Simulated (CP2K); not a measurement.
# BLYP-D3(BJ)/DZVP-MOLOPT-SR-GTH (core potential) run of GeH2O2 (SMILES [OH][Ge][OH])

Aim: the vertical singlet–triplet gap of GeH2O2 at BLYP-D3(BJ)/DZVP-MOLOPT-SR-GTH (core potential), from 2 runs. 

The calculation is run with CP2K 2026.2.

1 further run of the same task is left out (set aside as unsound or not needed). Runs told in other sessions of the task aren't counted.

### Step 1. The system as given

GeH2O2: 5 atoms, total charge 0, spin state singlet. SMILES: `[OH][Ge][OH]`. Geometry: relaxed at PBE0-D4/def2-TZVP. This is one conformer, not always the lowest.

Bond lengths: O1–Ge2 1.790 Å, Ge2–O3 1.790 Å, O1–H4 0.961 Å, O3–H5 0.961 Å. Angles: O1–Ge2–O3 102.4°, Ge2–O1–H4 118.8°, Ge2–O3–H5 118.8°.

### Step 2. A single-point energy at BLYP-D3(BJ)/DZVP-MOLOPT-SR-GTH (core potential)

Contents of qs.inp:

```
&GLOBAL
    PROJECT_NAME qs
    RUN_TYPE ENERGY
    PRINT_LEVEL MEDIUM
&END
&FORCE_EVAL
    METHOD QUICKSTEP
    &DFT
        BASIS_SET_FILE_NAME BASIS_MOLOPT
        POTENTIAL_FILE_NAME GTH_POTENTIALS
        &QS
            METHOD GPW
            EPS_DEFAULT 1.0E-10
        &END
        &MGRID
            CUTOFF 400
            REL_CUTOFF 50
            NGRIDS 4
        &END
        &POISSON
            PERIODIC NONE
            POISSON_SOLVER MULTIPOLE
        &END
        &SCF
            SCF_GUESS ATOMIC
            EPS_SCF 1.0E-06
            MAX_SCF 80
            ADDED_MOS 3
            &DIAGONALIZATION
                ALGORITHM STANDARD
            &END
            &MIXING
                METHOD BROYDEN_MIXING
                ALPHA 0.3
                NBUFFER 8
            &END
        &END
        &XC
            &XC_FUNCTIONAL BLYP
            &END
            &VDW_POTENTIAL
                POTENTIAL_TYPE PAIR_POTENTIAL
                &PAIR_POTENTIAL
                    TYPE DFTD3(BJ)
                    PARAMETER_FILE_NAME dftd3.dat
                    REFERENCE_FUNCTIONAL BLYP
                    R_CUTOFF 15
                &END
            &END
        &END
        &PRINT
            &MOMENTS
                PERIODIC F
                REFERENCE COM
                MAX_MOMENT 1
            &END
            &MO ON
                ENERGIES T
                OCCUPATION_NUMBERS T
                NDIGITS 6
                &EACH
                    QS_SCF 0
                &END
                ADD_LAST NUMERIC
            &END
            &HIRSHFELD OFF
            &END
        &END
    &END
    &SUBSYS
        &CELL
            ABC 9.7 8.4 8.8
            PERIODIC NONE
        &END
        &COORD
            UNIT bohr
            O     -2.5341227    -0.1880277    -0.7131826
            Ge    -0.5979093    -1.6928167     1.6162828
            O      2.4224399    -0.2689080     1.0775218
            H     -1.7780433     1.0408611    -1.8169717
            H      2.5821218     0.9698074    -0.2416960
        &END
        &TOPOLOGY
            &CENTER_COORDINATES
            &END
        &END
        &KIND O
            BASIS_SET DZVP-MOLOPT-SR-GTH-q6
            POTENTIAL GTH-BLYP-q6
        &END
        &KIND Ge
            BASIS_SET DZVP-MOLOPT-SR-GTH-q4
            POTENTIAL GTH-BLYP-q4
        &END
        &KIND H
            BASIS_SET DZVP-MOLOPT-SR-GTH-q1
            POTENTIAL GTH-BLYP-q1
        &END
    &END
&END
```

Launch:

```console
OMP_NUM_THREADS=1 cp2k.psmp -i qs.inp -o qs.out
```

Output:

```text
CP2K| version string:                                       CP2K version 2026.2
[...]
 GLOBAL| Method name                                                        CP2K
[...]
 GLOBAL| Run type                                                         ENERGY
[...]
 DFT| Spin restricted Kohn-Sham (RKS) calculation                            RKS
 DFT| Multiplicity                                                             1
[...]
 DFT| Charge                                                                   0
[...]
 FUNCTIONAL| BECKE88:
 FUNCTIONAL| LYP:
[...]
 QS| Method:                                                                 GPW
[...]
 QS| Density cutoff [a.u.]:                                                200.0
[...]
 QS| Relative density cutoff [a.u.]:                                        25.0
[...]
                             - Atoms:                                          5
[...]
                             - Spherical basis functions:                     49
[...]
 Number of electrons:                                                         18
[...]
     1 NoMix/Diag. 0.30E+00    0.7     0.70501678       -36.7978901283 -3.68E+01
[...]
    18 Broy./Diag. 0.30E+00    1.1     0.00000043       -37.1514748348  4.96E-06
  *** SCF run converged in    18 steps ***
[...]
  Overlap energy of the core charge distribution:               0.00000021367655
  Self energy of the core charge distribution:                -94.61864871154346
  Core Hamiltonian energy:                                     26.85688899202594
  Hartree energy:                                              39.46445933235641
  Exchange-correlation energy:                                 -8.84840077356850
  Dispersion energy:                                           -0.00577388776562
  Total energy:                                               -37.15147483481869
[...]
                     Mulliken Population Analysis
 #  Atom  Element  Kind  Atomic population                           Net charge
       1     O        1          6.492606                             -0.492606
       2     Ge       2          3.265793                              0.734207
       3     O        1          6.493022                             -0.493022
       4     H        3          0.874203                              0.125797
       5     H        3          0.874376                              0.125624
 # Total charge                             18.000000                  0.000000
[...]
  Dipole moment [Debye]
    X=  0.2632910E+00 Y=  0.7317909E+00 Z= -0.7182044E+00  Total=      1.0586112
 ENERGY| Total FORCE_EVAL ( QS ) energy [hartree]            -37.151474834818686
[...]
```

Run time: 20 s. Hardware: 1 thread of Intel Xeon 6975P-C (Granite Rapids), shared host; peak memory 1.1 GiB.

### Step 3. The triplet

Contents of mol.inp:

```
&GLOBAL
   PROJECT mol
   RUN_TYPE ENERGY
   PRINT_LEVEL MEDIUM
&END GLOBAL

&FORCE_EVAL
   METHOD QUICKSTEP
   &DFT
      BASIS_SET_FILE_NAME BASIS_MOLOPT
      POTENTIAL_FILE_NAME GTH_POTENTIALS
      MULTIPLICITY 3
      UKS T
      &QS
         METHOD GPW
         EPS_DEFAULT 1.0E-10
      &END QS
      ! real-space grids
      &MGRID
         CUTOFF 400
         REL_CUTOFF 50
         NGRIDS 4
      &END MGRID
      &POISSON
         PERIODIC NONE
         POISSON_SOLVER MULTIPOLE
      &END POISSON
      &SCF
         SCF_GUESS ATOMIC
         EPS_SCF 1.0E-06
         MAX_SCF 40
         &OT
            MINIMIZER DIIS
            PRECONDITIONER FULL_ALL
         &END OT
         &OUTER_SCF
            EPS_SCF 1.0E-06
            MAX_SCF 6
         &END OUTER_SCF
      &END SCF
      ! functional
      &XC
         &XC_FUNCTIONAL BLYP
         &END XC_FUNCTIONAL
         &VDW_POTENTIAL
            POTENTIAL_TYPE PAIR_POTENTIAL
            &PAIR_POTENTIAL
               TYPE DFTD3(BJ)
               PARAMETER_FILE_NAME dftd3.dat
               REFERENCE_FUNCTIONAL BLYP
               R_CUTOFF 15
            &END PAIR_POTENTIAL
         &END VDW_POTENTIAL
      &END XC
      ! extra output
      &PRINT
         &MOMENTS
            PERIODIC F
            REFERENCE COM
            MAX_MOMENT 1
         &END MOMENTS
         &MO_CUBES
            NLUMO 3
            NHOMO -1
            WRITE_CUBE F
         &END MO_CUBES
         &HIRSHFELD OFF
         &END HIRSHFELD
      &END PRINT
   &END DFT
   &SUBSYS
      &CELL
         ABC 9.7 8.4 8.8
         PERIODIC NONE
      &END CELL
      &COORD
         O      3.496300     4.273000     4.075700
         Ge     4.520900     3.476700     5.308400
         O      6.119200     4.230200     5.023300
         H      3.896400     4.923300     3.491600
         H      6.203700     4.885700     4.325200
      &END COORD
      &KIND O
         BASIS_SET DZVP-MOLOPT-SR-GTH-q6
         POTENTIAL GTH-BLYP-q6
      &END KIND
      &KIND Ge
         BASIS_SET DZVP-MOLOPT-SR-GTH-q4
         POTENTIAL GTH-BLYP-q4
      &END KIND
      &KIND H
         BASIS_SET DZVP-MOLOPT-SR-GTH-q1
         POTENTIAL GTH-BLYP-q1
      &END KIND
   &END SUBSYS
&END FORCE_EVAL
```

Launch:

```console
OMP_NUM_THREADS=1 cp2k.psmp mol.inp > mol.out
```

Output:

```text
CP2K| version string:                                       CP2K version 2026.2
[...]
 GLOBAL| Method name                                                        CP2K
[...]
 GLOBAL| Run type                                                         ENERGY
[...]
 DFT| Spin unrestricted (spin-polarized) Kohn-Sham calculation               UKS
 DFT| Multiplicity                                                             3
[...]
 DFT| Charge                                                                   0
[...]
 FUNCTIONAL| BECKE88:
 FUNCTIONAL| LYP:
[...]
 QS| Method:                                                                 GPW
[...]
 QS| Density cutoff [a.u.]:                                                200.0
[...]
 QS| Relative density cutoff [a.u.]:                                        25.0
[...]
                             - Atoms:                                          5
[...]
                             - Spherical basis functions:                     49
[...]
 Number of electrons:                                                         10
[...]
     1 OT DIIS     0.15E+00    1.9     0.10648736       -35.8995166812 -3.59E+01
[...]
    34 OT DIIS     0.15E+00    1.6     0.00000087       -37.0056633901 -5.53E-10
  *** SCF run converged in    34 steps ***
[...]
  Overlap energy of the core charge distribution:               0.00000021367650
  Self energy of the core charge distribution:                -94.61864871154346
  Core Hamiltonian energy:                                     26.91883973866854
  Hartree energy:                                              39.55977699364546
  Exchange-correlation energy:                                 -8.85985773679970
  Dispersion energy:                                           -0.00577388774709
  Total energy:                                               -37.00566339009975
[...]
                     Mulliken Population Analysis
 #  Atom  Element  Kind  Atomic population (alpha,beta) Net charge  Spin moment
       1     O        1         3.318398     3.158448    -0.476846     0.159950
       2     Ge       2         2.487018     0.822887     0.690095     1.664131
       3     O        1         3.318415     3.159451    -0.477866     0.158964
       4     H        3         0.437944     0.429504     0.132552     0.008441
       5     H        3         0.438225     0.429710     0.132065     0.008515
 # Total charge and spin       10.000000     8.000000     0.000000     2.000000
[...]
  Dipole moment [Debye]
    X=  0.1109278E+00 Y=  0.3222495E+00 Z= -0.3193940E+00  Total=      0.4670784
[...]
 HOMO - LUMO gap [eV] :    0.963644
 ENERGY| Total FORCE_EVAL ( QS ) energy [hartree]            -37.005663390099748
[...]
```

Wall time 56 s (1 thread of Intel Xeon 6975P-C (Granite Rapids), shared host); peak memory 0.85 GiB.

### Step 4. Summary of results

At BLYP-D3(BJ)/DZVP-MOLOPT-SR-GTH (core potential):

```
                                        quantity          value
                           singlet: total energy   -37.15147 Eh
                          singlet: dipole moment         1.06 D
                            singlet: HOMO energy       -6.62 eV
                            singlet: LUMO energy       -1.90 eV
                          singlet: HOMO–LUMO gap        4.72 eV
                      singlet: dispersion energy  -15.16 kJ/mol
                           triplet: total energy   -37.00566 Eh
                          triplet: dipole moment         0.47 D
     triplet: HOMO energy (highest over α and β)       -2.79 eV
                      triplet: dispersion energy  -15.16 kJ/mol
                                   triplet: ⟨S²⟩          2.002
vertical energy of the triplet above the singlet       3.968 eV
```

At this shape the triplet lies 3.97 eV (91 kcal/mol) above the singlet.
